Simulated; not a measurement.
# Si27Ge5: relaxing cell and atoms and phonons

The task, for Si27Ge5: 2 runs in a chain (relaxing cell and atoms and phonons).

Computed with an electronic-structure code (DFT LDA, scalar-relativistic, plane waves, PAW, unless a step's input says otherwise).

### Step 1. The structure to begin with

The structure is triclinic, space group P1 (No. 1). Conventional cell: a = 9.388 Å, b = 9.388 Å, c = 9.388 Å, α = 109.47°, β = 109.47°, γ = 109.47°. Si (site symmetry 1) has 1 Ge at 2.35 Å and 3 Si at 2.35 Å as nearest neighbours. Around Si (site symmetry 1) lie 2 Si at 2.35 Å and 2 Ge at 2.35 Å. Ge (site symmetry 1) has 4 Si at 2.35 Å as nearest neighbours. Si (site symmetry 1) has 3 Si at 2.35 Å and 1 Ge at 2.35 Å as nearest neighbours. Si (site symmetry 1) is surrounded by 4 Si at 2.35 Å. Only part of the 32 independent sites is listed.

As a file:

```cif
data_structure
_symmetry_space_group_name_H-M 'P1'
_symmetry_Int_Tables_number 1
_cell_length_a 9.3877
_cell_length_b 9.3877
_cell_length_c 9.3877
_cell_angle_alpha 109.471
_cell_angle_beta 109.471
_cell_angle_gamma 109.471
_cell_volume 636.88
loop_
_atom_site_label
_atom_site_type_symbol
_atom_site_symmetry_multiplicity
_atom_site_Wyckoff_symbol
_atom_site_fract_x
_atom_site_fract_y
_atom_site_fract_z
_atom_site_occupancy
Si1 Si 1 a 0.00000 0.00000 0.00000 1
Si2 Si 1 a 0.00000 0.00000 0.75000 1
Si3 Si 1 a 0.00000 0.25000 0.50000 1
Ge1 Ge 1 a 0.00000 0.25000 0.75000 1
Si4 Si 1 a 0.00000 0.50000 0.25000 1
Ge2 Ge 1 a 0.00000 0.50000 0.50000 1
Si5 Si 1 a 0.00000 0.75000 0.00000 1
Si6 Si 1 a 0.00000 0.75000 0.25000 1
Si7 Si 1 a 0.25000 0.00000 0.50000 1
Si8 Si 1 a 0.25000 0.00000 0.75000 1
Ge3 Ge 1 a 0.25000 0.25000 0.25000 1
Si9 Si 1 a 0.25000 0.25000 0.50000 1
Si10 Si 1 a 0.25000 0.50000 0.00000 1
Si11 Si 1 a 0.25000 0.50000 0.25000 1
Si12 Si 1 a 0.25000 0.75000 0.00000 1
Si13 Si 1 a 0.25000 0.75000 0.75000 1
Si14 Si 1 a 0.50000 0.00000 0.25000 1
Si15 Si 1 a 0.50000 0.00000 0.50000 1
Si16 Si 1 a 0.50000 0.25000 0.00000 1
Ge4 Ge 1 a 0.50000 0.25000 0.25000 1
Si17 Si 1 a 0.50000 0.50000 0.00000 1
Si18 Si 1 a 0.50000 0.50000 0.75000 1
Si19 Si 1 a 0.50000 0.75000 0.50000 1
Ge5 Ge 1 a 0.50000 0.75000 0.75000 1
Si20 Si 1 a 0.75000 0.00000 0.00000 1
Si21 Si 1 a 0.75000 0.00000 0.25000 1
Si22 Si 1 a 0.75000 0.25000 0.00000 1
Si23 Si 1 a 0.75000 0.25000 0.75000 1
Si24 Si 1 a 0.75000 0.50000 0.50000 1
Si25 Si 1 a 0.75000 0.50000 0.75000 1
Si26 Si 1 a 0.75000 0.75000 0.25000 1
Si27 Si 1 a 0.75000 0.75000 0.50000 1
```

### Step 2. Relaxing cell and atoms: Si27Ge5, no spin

Contents of input.yaml:

```yaml
crystal:
  lattice:
    - [-5.42, 5.42, 5.42]
    - [5.42, -5.42, 5.42]
    - [5.42, 5.42, -5.42]
  atoms:
    - { symbol: Si, position: [0.0, 0.0, 0.0] }
    - { symbol: Si, position: [0.0, 0.0, 0.75] }
    - { symbol: Si, position: [0.0, 0.25, 0.5] }
    - { symbol: Ge, position: [0.0, 0.25, 0.75] }
    - { symbol: Si, position: [0.0, 0.5, 0.25] }
    - { symbol: Ge, position: [0.0, 0.5, 0.5] }
    - { symbol: Si, position: [0.0, 0.75, 0.0] }
    - { symbol: Si, position: [0.0, 0.75, 0.25] }
    - { symbol: Si, position: [0.25, 0.0, 0.5] }
    - { symbol: Si, position: [0.25, 0.0, 0.75] }
    - { symbol: Ge, position: [0.25, 0.25, 0.25] }
    - { symbol: Si, position: [0.25, 0.25, 0.5] }
    - { symbol: Si, position: [0.25, 0.5, 0.0] }
    - { symbol: Si, position: [0.25, 0.5, 0.25] }
    - { symbol: Si, position: [0.25, 0.75, 0.0] }
    - { symbol: Si, position: [0.25, 0.75, 0.75] }
    - { symbol: Si, position: [0.5, 0.0, 0.25] }
    - { symbol: Si, position: [0.5, 0.0, 0.5] }
    - { symbol: Si, position: [0.5, 0.25, 0.0] }
    - { symbol: Ge, position: [0.5, 0.25, 0.25] }
    - { symbol: Si, position: [0.5, 0.5, 0.0] }
    - { symbol: Si, position: [0.5, 0.5, 0.75] }
    - { symbol: Si, position: [0.5, 0.75, 0.5] }
    - { symbol: Ge, position: [0.5, 0.75, 0.75] }
    - { symbol: Si, position: [0.75, 0.0, 0.0] }
    - { symbol: Si, position: [0.75, 0.0, 0.25] }
    - { symbol: Si, position: [0.75, 0.25, 0.0] }
    - { symbol: Si, position: [0.75, 0.25, 0.75] }
    - { symbol: Si, position: [0.75, 0.5, 0.5] }
    - { symbol: Si, position: [0.75, 0.5, 0.75] }
    - { symbol: Si, position: [0.75, 0.75, 0.25] }
    - { symbol: Si, position: [0.75, 0.75, 0.5] }
scf:
  occupations: { method: gaussian, width: 0.03 }
output:
  forces: true
  stress: true
hamiltonian:
  xc: lda
kpoints:
  mp_grid: { grid: [4, 4, 4] }
relax:
  f_tol: 0.002
  cell: { stress_tol: 0.03 }
```

Launch:

```console
$ dft run input.yaml --threads 8 --pin off --max-ram 12288MiB --backend cpu --events-out ev --progress --plain --runs-dir out
```

The program printed:

```text
Warning: RAYON_NUM_THREADS=8 ignored (pool sized by the plan → 8); use --threads N
Engine: dft, aarch64-unknown-linux-gnu
Pseudopotentials: kind: paw
Pseudopotential: Si, paw, valence charge 4, recommended cutoff 420 eV (normal), Si.paw
Pseudopotential: Ge, paw, valence charge 14, recommended cutoff 420 eV (normal), Ge.paw
Functional definition: SPW92
  exchange = slater_x
  correlation = pw_c
Crystal: 32 atoms, lattice volume = 636.880 Å³
Basis set: ecut = 420 eV, 12527 PW (Γ)
Bands: 121, of which v1, the nominal top of the filled ones, is band 89 counted from 1 (88 counted from 0)
Symmetry: 1 space group operations
Space group: P1 (ITA 1), of the structure as read, at distance tolerance 8.6e-5 Å
k-points: 36 of 64 (time reversal used)
Non-local potential: Si, projectors of the file, l = 0: 2, l = 1: 2, l = 2: 2
Non-local potential: Ge, projectors of the file, l = 0: 2, l = 1: 2, l = 2: 3, l = 3: 1
PAW form: soft (Blöchl's): semilocal exchange-correlation on the pseudo side does not see the compensation charge
PAW frozen core: Si, regenerated for the run's functional, and the local potential with it (the file was generated under x = pbe(κ = 0.804, μ = 0.2195149727645171), c = pbe(β = 0.06672455060314922))
PAW frozen core: Ge, regenerated for the run's functional, and the local potential with it (the file was generated under x = pbe(κ = 0.804, μ = 0.2195149727645171), c = pbe(β = 0.06672455060314922))
PAW one-centre angular grid: Si, 110 points (default); XC on 64 Gauss nodes
PAW one-centre angular grid: Ge, 590 points (default); XC on 64 Gauss nodes
Initial density: superposition of atomic densities (neutral atoms: chi_scale 0, normalization atom), corrected by the library's trained network
Initial wavefunctions: pseudopotential atomic-orbital guess
Functional: x = slater, c = lda
SCF iter   1: F=—  HF=-37511.894384 eV  |F-HF|=—  |Δ(HF+E_count)|=         —  Δρ=4.44e-3  dr2=8.62e-2  ethr=1.77e-3  ⟨swp⟩=6.5  Hψ=19482  notcnv=0  defer=328
preconditioner: auto → Resta (q_TF=auto, 2.206 Å⁻¹)  ε∞=5.4  [insulator: Δε(μ)=0.438 eV  Ē_g=7.979 eV  σ=0.030 eV  W_gap=1.00  n_scr=134 (ndim 8)  ℏωp=16.6 eV  f_vac=0.000  D(μ)=0.00/eV (n_scr^D=0)  ε∞_Penn≈5.4]
SCF iter   2: F=—  HF=-37511.874846 eV  |F-HF|=—  |Δ(HF+E_count)|=   1.95e-2  Δρ=2.53e-3  dr2=2.49e-2  ethr=4.84e-5  ⟨swp⟩=1.6  Hψ=5158  notcnv=0  defer=708
SCF iter   3: F=—  HF=-37511.870210 eV  |F-HF|=—  |Δ(HF+E_count)|=   4.64e-3  Δρ=5.37e-4  dr2=1.07e-3  ethr=1.40e-5  ⟨swp⟩=2.9  Hψ=6677  notcnv=0  defer=708
SCF iter   4: F=—  HF=-37511.868927 eV  |F-HF|=—  |Δ(HF+E_count)|=   1.28e-3  Δρ=1.93e-4  dr2=1.71e-4  ethr=6.02e-7  ⟨swp⟩=2.0  Hψ=6695  notcnv=0  defer=708
SCF iter   5: F=—  HF=-37511.868888 eV  |F-HF|=—  |Δ(HF+E_count)|=   3.97e-5  Δρ=6.59e-5  dr2=1.72e-5  ethr=9.63e-8  ⟨swp⟩=3.0  Hψ=6695  notcnv=0  defer=708
SCF iter   6: F=—  HF=-37511.869072 eV  |F-HF|=—  |Δ(HF+E_count)|=   1.84e-4  Δρ=1.23e-5  dr2=1.09e-6  ethr=9.69e-9  ⟨swp⟩=2.4  Hψ=6381  notcnv=0  defer=708
SCF iter   7: F=-37511.869072 eV  HF=-37511.869072 eV  |F-HF|=9.06e-8  |Δ(HF+E_count)|=   1.51e-7  Δρ=3.03e-6  dr2=4.67e-8  ethr=5.62e-11  ⟨swp⟩=3.0  Hψ=14921  notcnv=0
SCF 1 converged in 7 iterations: F = -37511.869072 eV  dr2 = 4.67e-8
relax step   1: F+E_penalty+E_count = -37511.86907188 eV  Δ(F+E_penalty+E_count) = +0.000e0 eV  max|allowed force component| = 4.573e-1 eV/Å  Δτ_max = 0.0000 Å  P = +0.603 GPa  Ω = 636.880 Å³  (7 SCF iters, dr2 threshold 1.00e-7 eV, accepted)
Crystal: 32 atoms, lattice volume = 640.181 Å³
Initial density: handed on by an earlier stage of this run
Initial wavefunctions: those handed on with the density
iter 1 solved again at ethr=1.00e-5 eV; its pass at ethr=3.10e-3 eV (dr2=1.78e-2 eV) is discarded
SCF iter   1: F=—  HF=-37511.981327 eV  |F-HF|=—  |Δ(HF+E_count)|=         —  Δρ=1.81e-3  dr2=2.03e-2  ethr=1.00e-5  ⟨swp⟩=4.6  Hψ=21020  notcnv=0  defer=9
preconditioner: auto → Resta (q_TF=auto, 2.204 Å⁻¹)  ε∞=5.4  [insulator: Δε(μ)=0.343 eV  Ē_g=7.942 eV  σ=0.030 eV  W_gap=1.00  n_scr=134 (ndim 8)  ℏωp=16.6 eV  f_vac=0.000  D(μ)=0.00/eV (n_scr^D=0)  ε∞_Penn≈5.4]
SCF iter   2: F=—  HF=-37511.977861 eV  |F-HF|=—  |Δ(HF+E_count)|=   3.47e-3  Δρ=9.59e-4  dr2=4.50e-3  ethr=1.00e-5  ⟨swp⟩=1.6  Hψ=4664  notcnv=0  defer=1
SCF iter   3: F=—  HF=-37511.977119 eV  |F-HF|=—  |Δ(HF+E_count)|=   7.41e-4  Δρ=1.83e-4  dr2=1.79e-4  ethr=2.53e-6  ⟨swp⟩=2.5  Hψ=7520  notcnv=0  defer=1
SCF iter   4: F=—  HF=-37511.977233 eV  |F-HF|=—  |Δ(HF+E_count)|=   1.13e-4  Δρ=6.21e-5  dr2=3.02e-5  ethr=1.01e-7  ⟨swp⟩=2.0  Hψ=7515  notcnv=0
SCF iter   5: F=-37511.977217 eV  HF=-37511.977217 eV  |F-HF|=1.54e-7  |Δ(HF+E_count)|=   1.58e-5  Δρ=1.69e-5  dr2=2.61e-6  ethr=1.80e-9  ⟨swp⟩=3.0  Hψ=15411  notcnv=0
SCF 2 converged in 5 iterations: F = -37511.977217 eV  dr2 = 2.61e-6
relax step   2: F+E_penalty+E_count = -37511.97721689 eV  Δ(F+E_penalty+E_count) = -1.081e-1 eV  max|allowed force component| = 9.253e-2 eV/Å  Δτ_max = 0.0326 Å  P = +0.087 GPa  Ω = 640.181 Å³  energy of the carried Pulay correction = -8.836e-4 eV  (5 SCF iters, dr2 threshold 3.20e-6 eV, accepted)
Crystal: 32 atoms, lattice volume = 640.792 Å³
iter 1 solved again at ethr=6.02e-7 eV; its pass at ethr=3.10e-3 eV (dr2=1.07e-3 eV) is discarded
SCF iter   1: F=—  HF=-37511.980893 eV  |F-HF|=—  |Δ(HF+E_count)|=         —  Δρ=4.04e-4  dr2=1.28e-3  ethr=6.02e-7  ⟨swp⟩=3.1  Hψ=17048  notcnv=0
preconditioner: auto → Resta (q_TF=auto, 2.204 Å⁻¹)  ε∞=5.4  [insulator: Δε(μ)=0.343 eV  Ē_g=7.939 eV  σ=0.030 eV  W_gap=1.00  n_scr=134 (ndim 8)  ℏωp=16.6 eV  f_vac=0.000  D(μ)=0.00/eV (n_scr^D=0)  ε∞_Penn≈5.4]
SCF iter   2: F=—  HF=-37511.980673 eV  |F-HF|=—  |Δ(HF+E_count)|=   2.20e-4  Δρ=2.03e-4  dr2=2.30e-4  ethr=6.02e-7  ⟨swp⟩=2.4  Hψ=5415  notcnv=0
SCF iter   3: F=—  HF=-37511.980796 eV  |F-HF|=—  |Δ(HF+E_count)|=   1.22e-4  Δρ=4.59e-5  dr2=1.15e-5  ethr=1.29e-7  ⟨swp⟩=2.5  Hψ=8011  notcnv=0
SCF iter   4: F=—  HF=-37511.980794 eV  |F-HF|=—  |Δ(HF+E_count)|=   2.00e-6  Δρ=1.63e-5  dr2=1.79e-6  ethr=6.46e-9  ⟨swp⟩=2.0  Hψ=7559  notcnv=0
SCF iter   5: F=-37511.980793 eV  HF=-37511.980793 eV  |F-HF|=7.30e-9  |Δ(HF+E_count)|=   1.24e-6  Δρ=4.09e-6  dr2=1.43e-7  ethr=3.01e-10  ⟨swp⟩=4.1  Hψ=13971  notcnv=0
SCF 3 converged in 5 iterations: F = -37511.980793 eV  dr2 = 1.43e-7
relax step   3: F+E_penalty+E_count = -37511.98079273 eV  Δ(F+E_penalty+E_count) = -3.576e-3 eV  max|allowed force component| = 1.097e-2 eV/Å  Δτ_max = 0.0098 Å  P = -0.000 GPa  Ω = 640.792 Å³  energy of the carried Pulay correction = -1.047e-3 eV  (5 SCF iters, dr2 threshold 5.35e-7 eV, accepted)
Crystal: 32 atoms, lattice volume = 640.797 Å³
iter 1 solved again at ethr=9.10e-9 eV; its pass at ethr=3.10e-3 eV (dr2=1.62e-5 eV) is discarded
SCF iter   1: F=—  HF=-37511.980664 eV  |F-HF|=—  |Δ(HF+E_count)|=         —  Δρ=4.78e-5  dr2=2.06e-5  ethr=9.10e-9  ⟨swp⟩=3.1  Hψ=15752  notcnv=0
preconditioner: auto → Resta (q_TF=auto, 2.204 Å⁻¹)  ε∞=5.4  [insulator: Δε(μ)=0.344 eV  Ē_g=7.939 eV  σ=0.030 eV  W_gap=1.00  n_scr=134 (ndim 8)  ℏωp=16.6 eV  f_vac=0.000  D(μ)=0.00/eV (n_scr^D=0)  ε∞_Penn≈5.4]
SCF iter   2: F=—  HF=-37511.980658 eV  |F-HF|=—  |Δ(HF+E_count)|=   5.96e-6  Δρ=2.32e-5  dr2=3.63e-6  ethr=9.10e-9  ⟨swp⟩=2.5  Hψ=5770  notcnv=0
SCF iter   3: F=—  HF=-37511.980841 eV  |F-HF|=—  |Δ(HF+E_count)|=   1.82e-4  Δρ=4.21e-6  dr2=7.83e-8  ethr=2.04e-9  ⟨swp⟩=2.1  Hψ=5873  notcnv=0
SCF iter   4: F=—  HF=-37511.980841 eV  |F-HF|=—  |Δ(HF+E_count)|=   2.98e-9  Δρ=1.64e-6  dr2=1.57e-8  ethr=4.23e-12  ⟨swp⟩=5.1  Hψ=15028  notcnv=0
SCF iter   5: F=-37511.980841 eV  HF=-37511.980841 eV  |F-HF|=2.04e-10  |Δ(HF+E_count)|=   1.15e-8  Δρ=3.98e-7  dr2=1.35e-9  ethr=4.23e-12  ⟨swp⟩=4.0  Hψ=13509  notcnv=0
SCF 4 converged in 5 iterations: F = -37511.980841 eV  dr2 = 1.35e-9
relax step   4: F+E_penalty+E_count = -37511.98084082 eV  Δ(F+E_penalty+E_count) = -4.809e-5 eV  max|allowed force component| = 3.630e-4 eV/Å  Δτ_max = 0.0009 Å  P = -0.000 GPa  Ω = 640.797 Å³  energy of the carried Pulay correction = -1.048e-3 eV  (5 SCF iters, dr2 threshold 7.52e-9 eV, accepted)
Initial wavefunctions: pseudopotential atomic-orbital guess (no wavefunctions were taken with the density)
iter 1 solved again at ethr=2.01e-7 eV; its pass at ethr=3.10e-3 eV (dr2=3.58e-4 eV) is discarded
SCF iter   1: F=—  HF=-37511.981523 eV  |F-HF|=—  |Δ(HF+E_count)|=         —  Δρ=2.23e-4  dr2=6.58e-6  ethr=2.01e-7  ⟨swp⟩=4.4  Hψ=32054  notcnv=0  defer=8
preconditioner: auto → Resta (q_TF=auto, 2.204 Å⁻¹)  ε∞=5.4  [insulator: Δε(μ)=0.345 eV  Ē_g=7.939 eV  σ=0.030 eV  W_gap=1.00  n_scr=134 (ndim 8)  ℏωp=16.6 eV  f_vac=0.000  D(μ)=0.00/eV (n_scr^D=0)  ε∞_Penn≈5.4]
SCF iter   2: F=—  HF=-37511.981944 eV  |F-HF|=—  |Δ(HF+E_count)|=   4.22e-4  Δρ=1.13e-4  dr2=1.68e-6  ethr=3.70e-9  ⟨swp⟩=1.7  Hψ=4719  notcnv=0  defer=8
SCF iter   3: F=—  HF=-37511.982026 eV  |F-HF|=—  |Δ(HF+E_count)|=   8.15e-5  Δρ=8.67e-7  dr2=2.26e-9  ethr=9.43e-10  ⟨swp⟩=1.0  Hψ=4375  notcnv=0  defer=8
SCF iter   4: F=-37511.982026 eV  HF=-37511.982026 eV  |F-HF|=3.64e-11  |Δ(HF+E_count)|=   4.50e-9  Δρ=1.36e-7  dr2=8.60e-11  ethr=1.00e-12  ⟨swp⟩=5.1  Hψ=16391  notcnv=0
SCF 5 converged in 4 iterations: F = -37511.982026 eV  dr2 = 8.60e-11
relax step   5: F+E_penalty+E_count = -37511.98202568 eV  Δ(F+E_penalty+E_count) = -1.185e-3 eV  max|allowed force component| = 3.624e-4 eV/Å  Δτ_max = 0.0000 Å  P = +0.002 GPa  Ω = 640.797 Å³  stress off target by 4.63e-3 GPa  SCF on the basis re-selected at this cell (its energy is not comparable with the rows above)  (4 SCF iters)
basis re-selected at this cell: Δ(F+E_penalty+E_count) = -1.185e-3 eV, ΔP = +0.002 GPa vs the last step (what re-selecting the basis moved, of the pressure what is left beyond the Pulay correction that the steps carried, after the strain that the cell walked since its last selection, with what the two solves' SCF thresholds leave and, on support functions, any second-order correction that the steps lacked; it is no measure of the basis error at this ecutwfc). This SCF's stress stands 4.63e-3 GPa from its target on what of the cell is left free (relax.cell.stress_tol is 3.00e-2 GPa) and its largest allowed force component is 3.62e-4 eV/Å (relax.f_tol is 2.00e-3 eV/Å): within both
SCF converged after 4 iterations
Free energy (F): -37511.982026 eV
Harris-Foulkes:  -37511.982026 eV  (|F-HF|=3.64e-11)
Internal energy: -37511.982026 eV  (E = F + TS)
E sigma→0 (E₀):  -37511.982026 eV
Fermi energy:    6.826604 eV
--- Per-component energies (eV) ---
  E_band       = -700.861923
  E_kinetic    = 1661.938321
  E_local      = -16286.719942  (includes V_loc(G=0)·N_el)
  E_nonlocal   = 2843.233444
  E_hartree    = 7177.205297
  E_xc         = -1860.789352
  E_vxc        = -1604.635843  (∫ρ·V_xc dr)
  E_paw        = -22835.967945  (= ΣΔE_a)
  E_vpaw       = -1669.089021  (= ΣTr[D̂ρ^β])
  E_aug_tail   = 0.001499  (compensation charges beyond the density's cutoff)
  E_ewald      = -8222.701909
  E_core_change = 11.818561  (= ΣΔE_core)
  E_smearing   = -0.000000  (= −TS)
  E_closure    = 0.000000  (closes the sum)
  Σ components = -37511.982026   (vs F -37511.982026, Δ=0.00e0)
--- Forces (eV/Å), atoms counted from 1 ---
  atom   1  Si    -0.00010680    -0.00004644     0.00009331
  atom   2  Si    -0.00009894     0.00021729    -0.00000317
  atom   3  Si    -0.00014213    -0.00002888     0.00004140
  atom   4  Ge     0.00017104    -0.00010586    -0.00022324
  atom   5  Si    -0.00029007     0.00000437     0.00010505
  atom   6  Ge     0.00010649     0.00012596     0.00000382
  atom   7  Si     0.00000923     0.00012757     0.00008148
  atom   8  Si     0.00019733    -0.00010603    -0.00013911
  atom   9  Si    -0.00023087     0.00000342     0.00003227
  atom  10  Si     0.00019890    -0.00003083     0.00003205
  atom  11  Ge    -0.00023481     0.00007620     0.00016613
  atom  12  Si     0.00016615     0.00015131    -0.00005991
  atom  13  Si    -0.00015374     0.00009084     0.00016200
  atom  14  Si     0.00018159    -0.00007313     0.00010738
  atom  15  Si     0.00004971    -0.00009455    -0.00009362
  atom  16  Si    -0.00012767     0.00002587     0.00006543
  atom  17  Si    -0.00012024     0.00004860    -0.00003544
  atom  18  Si     0.00014231    -0.00002949     0.00002841
  atom  19  Si     0.00000074     0.00000870     0.00000019
  atom  20  Ge     0.00015120    -0.00020660    -0.00036241
  atom  21  Si     0.00019712    -0.00000147    -0.00006467
  atom  22  Si    -0.00021156    -0.00001570    -0.00004325
  atom  23  Si    -0.00009943     0.00005906     0.00003869
  atom  24  Ge     0.00017361    -0.00012705    -0.00026800
  atom  25  Si    -0.00000683     0.00009623     0.00018727
  atom  26  Si     0.00015208    -0.00002771     0.00017934
  atom  27  Si     0.00001923     0.00009669    -0.00006851
  atom  28  Si    -0.00008512    -0.00000987     0.00006506
  atom  29  Si     0.00012248    -0.00001559     0.00001553
  atom  30  Si    -0.00001417    -0.00016539     0.00008552
  atom  31  Si    -0.00015292     0.00005890     0.00010022
  atom  32  Si     0.00003665    -0.00010687    -0.00022897
  max |Σ_I F_I| component: 5.50e-7 eV/Å
--- Stress (GPa, compression-positive) ---
        0.002444       0.002071       0.002076
        0.002071       0.002122      -0.002560
        0.002076      -0.002560       0.002011
  P = ⅓ Tr σ = 0.0022 GPa (0.022 kbar)
--- Relaxed structure (4 steps of the walk, 4 accepted, 1 SCFs on fresh bases) ---
  F+E_penalty+E_count = -37511.98202568 eV   max|allowed force component| = 3.624e-4 eV/Å   (the final SCF, on the basis selected at the relaxed cell)
  cell:  # Å, volume = 640.7965 Å³
    - [-5.430413573708439, 5.431107174011952, 5.431124934097542]
    - [5.430707242483635, -5.431124570043989, 5.431435998904775]
    - [5.430716253600044, 5.431427249935595, -5.431142330129578]
  atoms:
    - { symbol: Si, position: [-0.0035175199537995816, -0.00392712746413064, -0.0030060845782717955] }
    - { symbol: Si, position: [-0.0005363818353509298, -0.0035015307812693575, 0.7495997417091382] }
    - { symbol: Si, position: [-0.0003701798802305256, 0.24685041721403897, 0.4979339408027287] }
    - { symbol: Ge, position: [-0.00023046056931813608, 0.2494828329557517, 0.7507670930343234] }
    - { symbol: Si, position: [-0.00040767145576942054, 0.5015496251637771, 0.24654170421887153] }
    - { symbol: Ge, position: [0.0005773575697244722, 0.5007445392971741, 0.49984604232579616] }
    - { symbol: Si, position: [-0.0005233321071643204, 0.7493214382007201, 0.00020314917948404963] }
    - { symbol: Si, position: [-0.0002500387452404329, 0.7507090633483816, 0.24948792475644713] }
    - { symbol: Si, position: [0.24922655842919678, -0.0017365818254848897, 0.4995107926646392] }
    - { symbol: Si, position: [0.24999488278342336, 0.00014665173734854098, 0.7498975916769756] }
    - { symbol: Ge, position: [0.24645990131859263, 0.25012144929858915, 0.2497700860187036] }
    - { symbol: Si, position: [0.24989282746492514, 0.24853802741664952, 0.503008249860018] }
    - { symbol: Si, position: [0.2531817437984568, 0.5031836987871414, 0.0019282000182118577] }
    - { symbol: Si, position: [0.25005419890524827, 0.5041174593124247, 0.24947091620884623] }
    - { symbol: Si, position: [0.2501265756269313, 0.7507979611329823, 0.001164281491017853] }
    - { symbol: Si, position: [0.25079671824087224, 0.7534428912977384, 0.7537137666990325] }
    - { symbol: Si, position: [0.5010622525135549, -0.0028676985586658377, 0.2505179346129306] }
    - { symbol: Si, position: [0.49935663523899276, 3.501643629690208e-5, 0.4997451449620517] }
    - { symbol: Si, position: [0.5004822589473447, 0.25023996451842156, -0.0031337020213462598] }
    - { symbol: Ge, position: [0.502816733623308, 0.24961378997118888, 0.2496245846909783] }
    - { symbol: Si, position: [0.5011665698859877, 0.5006500617960978, 0.0009302986682375233] }
    - { symbol: Si, position: [0.4998246192851867, 0.4974464528350095, 0.7508807535752418] }
    - { symbol: Si, position: [0.5004199214774452, 0.7511993786885865, 0.4977782018923004] }
    - { symbol: Ge, position: [0.5003465326435181, 0.7501583786449035, 0.7501760528607921] }
    - { symbol: Si, position: [0.7522815150334548, 0.002674528423574185, 0.002375204335509762] }
    - { symbol: Si, position: [0.7504325749262424, -0.0015438607714308161, 0.2495852631517848] }
    - { symbol: Si, position: [0.7502928146629125, 0.25051210265218027, -0.0007778104076474355] }
    - { symbol: Si, position: [0.7468132928784087, 0.24949020438573685, 0.7491891573441377] }
    - { symbol: Si, position: [0.7501602881904381, 0.5030924526116668, 0.5033716557630293] }
    - { symbol: Si, position: [0.749590631748404, 0.49986765427497015, 0.7510219688439556] }
    - { symbol: Si, position: [0.7507646188471254, 0.7494759035372975, 0.24978071809664312] }
    - { symbol: Si, position: [0.7497135605071756, 0.7501148554623314, 0.49909717754543753] }
```

It took 4.8 min on 8 threads of Arm Neoverse N1, shared host; peak memory 4 GiB.

Relaxation path:

| step | energy from step 1 (eV/cell) | largest force component (eV/Å) | pressure (GPa) | volume (Å³) |
| --- | --- | --- | --- | --- |
| 1 | 0.0000 | 0.4573 | 0.60 | 636.88 |
| 2 | -0.1081 | 0.0925 | 0.09 | 640.18 |
| 3 | -0.1117 | 0.0110 | 0.00 | 640.79 |
| 4 | -0.1118 | 0.0004 | 0.00 | 640.80 |
| 5 | -0.1130 | 0.0004 | 0.00 | 640.80 |

Step 1 is the start. Step 5 repeats the geometry before it on a plane-wave basis chosen anew for that cell, so its energy need not be comparable with the rows above.

|  | before | after | change |
| --- | --- | --- | --- |
| a (Å) | 9.388 | 9.407 | +0.2 % |
| b (Å) | 9.388 | 9.407 | +0.2 % |
| c (Å) | 9.388 | 9.407 | +0.2 % |
| volume (Å³/atom) | 19.90 | 20.02 | +0.6 % |
| shortest distance (Å) | 2.347 | 2.333 | -0.6 % |
| space group (0.01 Å) | P1 | P1 | same |

[end of part 1 of 2]
